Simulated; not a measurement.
# BCl2HO: molecular dynamics

Aim: follow the molecule's vibrations and see whether its bonds hold. The start is relaxed first. Runs: 250 steps of 0.5 fs at constant energy, with velocities drawn for 1500 K; 250 steps of 0.25 fs under a Nosé-Hoover thermostat at 300 K. SMILES of the start: OB(Cl)Cl.

Method: RKS B3LYP/def2-SVPD.

### 1 The starting structure

Bond lengths: B1–O2 1.410 Å, O2–H3 1.010 Å, B1–Cl4 1.860 Å, B1–Cl5 1.860 Å. Angles: B1–O2–H3 109.5°, O2–B1–Cl4 120.0°, O2–B1–Cl5 120.0°, Cl4–B1–Cl5 120.0°.

Coordinates:

```xyz
5

B     0.0000    0.0000    0.0000
O     0.0000    0.0000    1.4100
H    -0.9095   -0.2814    1.7471
Cl    1.6108    0.0000   -0.9300
Cl   -1.6108    0.0000   -0.9300
```

### 2 Relaxing the start

input.yaml reads:

```yaml
crystal:
  periodic: [false, false, false]
  atoms:
    - { symbol: B, position_ang: [0.0, 0.0, 0.0] }
    - { symbol: O, position_ang: [0.0, 0.0, 1.41] }
    - { symbol: H, position_ang: [-0.9095, -0.2814, 1.7471] }
    - { symbol: Cl, position_ang: [1.6108, 0.0, -0.93] }
    - { symbol: Cl, position_ang: [-1.6108, 0.0, -0.93] }
basis:
  gaussian: { orbitals: def2-SVPD }
hamiltonian:
  xc: b3lyp
relax:
  f_tol: 0.02
  max_steps: 40
```

Command:

```bash
$ dft run input.yaml --threads 4 --pin off --max-ram 5120MiB --backend cpu --events-out ev --progress --plain --runs-dir out
```

Output, cut to the lines that bear on the results:

```text
Warning: RAYON_NUM_THREADS=4 ignored (pool sized by the plan → 4); use --threads N
[...]
Functional definition: B3LYP
[...]
1074 factors; integrals over basis functions are off by at most 3.7e-4 eV
[...]
mean field -27779.88242347 eV, -1020.8918491819 hartree, gradient 1.9e-5 eV, S^2 0.000000; 0 other end points of the search recorded, 0 dependent functions left out
[...]
reference -27779.88266567 eV, -1020.8918580826 hartree; 24, 24 occupied and 81, 81 virtual orbitals, 1074 factors
relax step   1: F+E_penalty+E_count = -27779.88242347 eV  Δ(F+E_penalty+E_count) = +0.000e0 eV  max|allowed force component| = 2.282e0 eV/Å  Δτ_max = 0.0000 Å  (26 SCF iters, accepted)
[...]
relax step   6: F+E_penalty+E_count = -27780.25187130 eV  Δ(F+E_penalty+E_count) = -6.254e-4 eV  max|allowed force component| = 8.133e-2 eV/Å  Δτ_max = 0.0125 Å  (29 SCF iters, accepted)
[...]
relax step   7: F+E_penalty+E_count = -27780.25196244 eV  Δ(F+E_penalty+E_count) = -9.114e-5 eV  max|allowed force component| = 2.268e-3 eV/Å  Δτ_max = 0.0019 Å  (23 SCF iters, accepted)
1074 factors; integrals over basis functions are off by at most 2.6e-4 eV
[...]
mean field -27780.25196244 eV, -1020.9054294886 hartree, gradient 2.6e-5 eV, S^2 0.000000; 1 other end points of the search recorded, 0 dependent functions left out
[...]
reference -27780.25220095 eV, -1020.9054382538 hartree; 24, 24 occupied and 81, 81 virtual orbitals, 1074 factors
Total energy: -27780.25220095 eV, -1020.9054382538 hartree
Atom 0 at    -0.014130    -0.036860    -0.003248 Å, force     0.001637     0.000198     0.000138 eV/Å
Atom 1 at    -0.003102    -0.115605     1.335161 Å, force    -0.000172    -0.000256    -0.002268 eV/Å
Atom 2 at    -0.873394    -0.160447     1.749985 Å, force    -0.001144     0.000218     0.000382 eV/Å
Atom 3 at     1.521814     0.049569    -0.865782 Å, force    -0.000566     0.000018     0.000343 eV/Å
Atom 4 at    -1.540688    -0.018057    -0.919015 Å, force     0.000244    -0.000179     0.001405 eV/Å
Dipole moment:    -0.277637    -0.022505     0.271109 e Å
```

Wall time 15 s (4 threads of Arm Neoverse N1, shared host); peak memory 0.22 GiB.

Relaxation path:

```csv
step,energy from step 1 (eV),largest force component (eV/Å)
1,0.0000,2.2816
2,-0.1720,2.8568
3,-0.3111,1.1397
4,-0.3347,0.6259
5,-0.3688,0.1085
6,-0.3694,0.0813
7,-0.3695,0.0023
```

Step 1 is the start.

After: Bond lengths: B1–O2 1.341 Å, O2–H3 0.965 Å, B1–Cl4 1.764 Å, B1–Cl5 1.780 Å. Angles: B1–O2–H3 115.1°, O2–B1–Cl4 118.9°, O2–B1–Cl5 121.4°, Cl4–B1–Cl5 119.6°.

### 3 Run 1

250 steps of 0.5 fs at constant energy, with velocities drawn for 1500 K, from the relaxed start.

input.yaml reads:

```yaml
crystal:
  periodic: [false, false, false]
  atoms:
    - { symbol: B, position_ang: [-0.01413, -0.03686, -0.003248] }
    - { symbol: O, position_ang: [-0.003102, -0.115605, 1.335161] }
    - { symbol: H, position_ang: [-0.873394, -0.160447, 1.749985] }
    - { symbol: Cl, position_ang: [1.521814, 0.049569, -0.865782] }
    - { symbol: Cl, position_ang: [-1.540688, -0.018057, -0.919015] }
basis:
  gaussian: { orbitals: def2-SVPD }
hamiltonian:
  xc: b3lyp
md:
  timestep: 0.5
  n_steps: 250
  ensemble: nve
  temperature: 1500.0
  initial_velocities: maxwell_boltzmann
  seed: 683266
```

Command:

```bash
$ dft run input.yaml --threads 4 --pin off --max-ram 5120MiB --backend cpu --events-out ev --progress --plain --runs-dir out
```

Output, cut to the lines that bear on the results:

```text
Warning: RAYON_NUM_THREADS=4 ignored (pool sized by the plan → 4); use --threads N
[...]
[... 1 set-up line as earlier in the session ...]
[...]
1070 factors; integrals over basis functions are off by at most 3.9e-4 eV
[...]
mean field -27780.25196160 eV, -1020.9054294578 hartree, gradient 1.2e-5 eV, S^2 0.000000; 0 other end points of the search recorded, 0 dependent functions left out
[...]
reference -27780.25220066 eV, -1020.9054382431 hartree; 24, 24 occupied and 81, 81 virtual orbitals, 1070 factors
md step     0: t =     0.00 fs  T =  1500.0 K  F+E_penalty+E_count = -27780.25196160 eV  E_kin = 0.581670 eV  conserved = -27779.67029161 eV  (26 SCF iters)
[...]
md step    18: t =     9.00 fs  T =   689.3 K  F+E_penalty+E_count = -27779.93716779 eV  E_kin = 0.267311 eV  conserved = -27779.66985719 eV  (30 SCF iters)
[...]
md step    36: t =    18.00 fs  T =   557.0 K  F+E_penalty+E_count = -27779.88604456 eV  E_kin = 0.216002 eV  conserved = -27779.67004284 eV  (28 SCF iters)
[...]
md step    54: t =    27.00 fs  T =   466.9 K  F+E_penalty+E_count = -27779.85106477 eV  E_kin = 0.181050 eV  conserved = -27779.67001519 eV  (29 SCF iters)
[...]
md step    72: t =    36.00 fs  T =   750.6 K  F+E_penalty+E_count = -27779.96104747 eV  E_kin = 0.291085 eV  conserved = -27779.66996236 eV  (30 SCF iters)
md step    73: t =    36.50 fs  T =   780.1 K  F+E_penalty+E_count = -27779.97249582 eV  E_kin = 0.302514 eV  conserved = -27779.66998217 eV  (29 SCF iters)
md step    74: t =    37.00 fs  T =   811.1 K  F+E_penalty+E_count = -27779.98454695 eV  E_kin = 0.314542 eV  conserved = -27779.67000489 eV  (28 SCF iters)
```

### 4 The log goes on: dynamics from the start

The log, continued, cut to the lines that bear on the results:

```text
md step    75: t =    37.50 fs  T =   842.8 K  F+E_penalty+E_count = -27779.99686620 eV  E_kin = 0.326836 eV  conserved = -27779.67002990 eV  (29 SCF iters)
[...]
md step    99: t =    49.50 fs  T =   646.3 K  F+E_penalty+E_count = -27779.92051780 eV  E_kin = 0.250605 eV  conserved = -27779.66991309 eV  (30 SCF iters)
[...]
md step   123: t =    61.50 fs  T =  1053.2 K  F+E_penalty+E_count = -27780.07858271 eV  E_kin = 0.408421 eV  conserved = -27779.67016206 eV  (29 SCF iters)
[...]
md step   147: t =    73.50 fs  T =   593.6 K  F+E_penalty+E_count = -27779.90011982 eV  E_kin = 0.230205 eV  conserved = -27779.66991516 eV  (31 SCF iters)
[...]
md step   170: t =    85.00 fs  T =   717.4 K  F+E_penalty+E_count = -27779.94815712 eV  E_kin = 0.278191 eV  conserved = -27779.66996632 eV  (31 SCF iters)
md step   171: t =    85.50 fs  T =   709.8 K  F+E_penalty+E_count = -27779.94523016 eV  E_kin = 0.275258 eV  conserved = -27779.66997193 eV  (31 SCF iters)
```

### 5 More of the same log: dynamics from the start

The log, continued, cut to the lines that bear on the results:

```text
md step   172: t =    86.00 fs  T =   703.3 K  F+E_penalty+E_count = -27779.94270875 eV  E_kin = 0.272729 eV  conserved = -27779.66997998 eV  (31 SCF iters)
[...]
md step   191: t =    95.50 fs  T =   739.4 K  F+E_penalty+E_count = -27779.95670664 eV  E_kin = 0.286738 eV  conserved = -27779.66996887 eV  (29 SCF iters)
[...]
md step   210: t =   105.00 fs  T =   733.6 K  F+E_penalty+E_count = -27779.95447329 eV  E_kin = 0.284464 eV  conserved = -27779.67000890 eV  (30 SCF iters)
[...]
md step   229: t =   114.50 fs  T =   381.1 K  F+E_penalty+E_count = -27779.81771717 eV  E_kin = 0.147790 eV  conserved = -27779.66992743 eV  (31 SCF iters)
[...]
md step   248: t =   124.00 fs  T =   964.5 K  F+E_penalty+E_count = -27780.04412063 eV  E_kin = 0.374004 eV  conserved = -27779.67011634 eV  (30 SCF iters)
md step   249: t =   124.50 fs  T =   994.5 K  F+E_penalty+E_count = -27780.05578162 eV  E_kin = 0.385657 eV  conserved = -27779.67012479 eV  (29 SCF iters)
[...]
md step   250: t =   125.00 fs  T =  1019.7 K  F+E_penalty+E_count = -27780.06555004 eV  E_kin = 0.395420 eV  conserved = -27779.67013016 eV  (28 SCF iters)
Total energy: -27780.06578816 eV, -1020.8985877101 hartree
Atom 0 at     0.016449     0.033843     0.006558 Å, force    -0.048086    -0.655321    -0.387594 eV/Å
Atom 1 at    -0.103280    -0.134707     1.314802 Å, force     1.052049    -0.015682     1.163878 eV/Å
Atom 2 at    -0.990557    -0.344296     1.633891 Å, force     0.095228     0.208750    -0.095183 eV/Å
Atom 3 at     1.520474     0.041763    -0.927854 Å, force    -0.021459     0.248860     0.490729 eV/Å
Atom 4 at    -1.500130    -0.017962    -0.847444 Å, force    -1.077732     0.213393    -1.171830 eV/Å
Dipole moment:    -0.249977    -0.045709     0.238695 e Å
```

It took 7.7 min on 4 threads of Arm Neoverse N1, shared host; peak memory 0.21 GiB.

### 6 The trajectory

One step in 13; energies are changes from step 0:

```csv
time (fs),T (K),potential energy change (meV/atom),total energy change (meV/atom)
0.0,1500,0.0,0.00
6.5,869,49.0,0.08
13.0,690,62.8,0.04
19.5,474,79.7,0.06
26.0,423,83.6,0.06
32.5,627,67.7,0.06
39.0,932,44.1,0.04
45.5,836,51.5,0.06
52.0,628,67.7,0.07
58.5,889,47.4,0.06
65.0,990,39.6,0.02
71.5,532,75.2,0.09
78.0,840,51.2,0.03
84.5,726,60.1,0.07
91.0,655,65.6,0.07
97.5,826,52.4,0.05
104.0,794,54.8,0.05
110.5,469,80.0,0.06
117.0,415,84.2,0.08
123.5,930,44.3,0.04
125.0,1020,37.3,0.03
```

time (fs), T (K) and a bar:
```
      0.0       1500 ##############################
      5.5        989 ################
     11.0        670 ########
     16.5        630 #######
     21.5        384 
     27.0        467 ##
     32.5        627 #######
     38.0        874 #############
     43.5        951 ###############
     49.0        660 #######
     54.5        683 ########
     60.0        984 ################
     65.0        990 ################
     70.5        547 ####
     76.0        755 ##########
     81.5        804 ###########
     87.0        692 ########
     92.5        659 #######
     98.0        846 ############
    103.5        822 ############
    108.5        542 ####
    114.0        386 
    119.5        573 #####
    125.0       1020 #################
```

Maxima of the velocity power spectrum (cm⁻¹, relative height; resolution about 530 cm⁻¹): 330 (100).

### 7 Frames from the trajectory

Positions (Å) and forces (eV/Å):

```xyz
5
time_fs=15.5 T=666 dE=0.3238
B    -0.008   -0.158   -0.063    0.468    1.285   -0.134
O    -0.134   -0.091    1.256    1.519   -0.370    1.083
H    -1.016   -0.014    1.629   -0.167   -0.109   -0.128
Cl    1.616    0.065   -0.884   -1.357   -0.536    0.602
Cl   -1.574   -0.011   -0.844   -0.463   -0.270   -1.422
5
time_fs=31.0 T=604 dE=0.3476
B     0.081   -0.055   -0.058   -1.266    0.211   -0.235
O    -0.104   -0.111    1.268    0.445   -0.023   -0.140
H    -1.072   -0.104    1.354    0.156   -0.068    0.694
Cl    1.639    0.051   -0.872   -0.636   -0.104    0.158
Cl   -1.636   -0.018   -0.854    1.302   -0.017   -0.477
5
time_fs=47.0 T=747 dE=0.2923
B    -0.065    0.087   -0.059    0.956   -1.436    0.934
O     0.016   -0.135    1.277    0.239    0.396   -0.218
H    -0.705   -0.318    1.896   -0.108    0.234   -0.673
Cl    1.607    0.032   -0.845   -1.483    0.434    0.142
Cl   -1.624   -0.025   -0.901    0.396    0.372   -0.185
5
time_fs=62.5 T=1071 dE=0.1664
B    -0.046   -0.010   -0.016    0.004   -0.246   -0.251
O     0.144   -0.116    1.298   -1.212   -0.041    1.117
H    -0.623   -0.197    1.889    0.124    0.063   -0.283
Cl    1.495    0.037   -0.816    0.720    0.171   -1.153
Cl   -1.577   -0.012   -0.952    0.365    0.053    0.570
5
time_fs=78.0 T=840 dE=0.2561
B    -0.012   -0.159    0.054   -0.637    1.159   -0.539
O     0.126   -0.100    1.383   -1.039   -0.294    0.246
H    -0.710    0.005    1.861    0.116   -0.155    0.088
Cl    1.427    0.053   -0.858    1.475   -0.288   -0.773
Cl   -1.509    0.004   -0.969    0.085   -0.422    0.978
5
time_fs=94.0 T=687 dE=0.3154
B    -0.058   -0.092    0.087    1.202    0.522    1.041
O    -0.027   -0.122    1.458    0.814   -0.077   -1.508
H    -0.771   -0.082    2.067   -0.289   -0.053   -0.520
Cl    1.446    0.053   -0.945   -0.164   -0.266    1.158
Cl   -1.444   -0.004   -0.931   -1.562   -0.127   -0.171
5
time_fs=109.5 T=503 dE=0.3870
B     0.064    0.073    0.110   -0.782   -1.070   -1.237
O    -0.108   -0.151    1.422    0.462    0.360   -0.478
H    -1.063   -0.306    1.488    0.053    0.030    0.670
Cl    1.466    0.038   -0.963    0.532    0.347    0.902
Cl   -1.456   -0.020   -0.888   -0.264    0.334    0.144
5
time_fs=125.0 T=1020 dE=0.1864
B     0.016    0.034    0.007   -0.048   -0.655   -0.388
O    -0.103   -0.135    1.315    1.052   -0.016    1.164
H    -0.991   -0.344    1.634    0.095    0.209   -0.095
Cl    1.520    0.042   -0.928   -0.021    0.249    0.491
Cl   -1.500   -0.018   -0.847   -1.078    0.213   -1.172
```

Reading of run 1. The temperature starts at 1500 K and averages 706 K in the second half, where it ranges from 379 to 1071 K; a mean near half the start is what vibrations about a minimum give, since they share energy equally between motion and strain. The total energy strays from its start by at most 0.10 meV/atom, 0.2 % of the mean kinetic energy, which is good for a step of 0.5 fs. No bond forms or breaks.

(Continued in part 2 of 2.)
